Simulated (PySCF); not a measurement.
# GaH5SSi: the cost of one run

Computed with PySCF 2.14.0, with density-fitted response routines of our own, on a single molecule in the gas phase. Atoms count from 0, in the outputs and in this text.

### Step 1. Starting geometry

8 atoms, charge 0, multiplicity 1; geometry from: PBE0-D3(BJ)/def2-SVP.

Bonds of the start (Å): Si0–S1 2.15, S1–Ga2 2.21, Si0–H3 1.49, Si0–H4 1.49, Si0–H5 1.49, Ga2–H6 1.56, Ga2–H7 1.56.

### Step 2. Shielding tensors: HF/pcSseg-2

What the job is given:

```
{"job": {"kind": "nmr", "xc": "HF", "basis": "pcSseg-2", "pop": false}, "charge": 0, "multiplicity": 1}
Si     1.428061    -0.166123     0.182773
S     -0.078119     1.265113     0.746573
Ga    -1.856903     0.309312    -0.150934
H      1.476918    -0.354953    -1.297659
H      2.735539     0.377299     0.651343
H      1.186582    -1.491339     0.827114
H     -1.647796    -1.057871    -0.882953
H     -3.192188     1.096252     0.025321
```

Level: GIAO HF/pcSseg-2 NMR shielding, non-relativistic, gas phase.

On the command line:

```
$ OMP_NUM_THREADS=1 python probes_run.py task.json out
```

One launch serves the whole session: the jobs run in the order shown.

**Question.** How long does this first job take on 1 thread of Arm Neoverse V1, shared host, and how much memory does it need?

About 11 s, with a peak of 0.98 GiB.
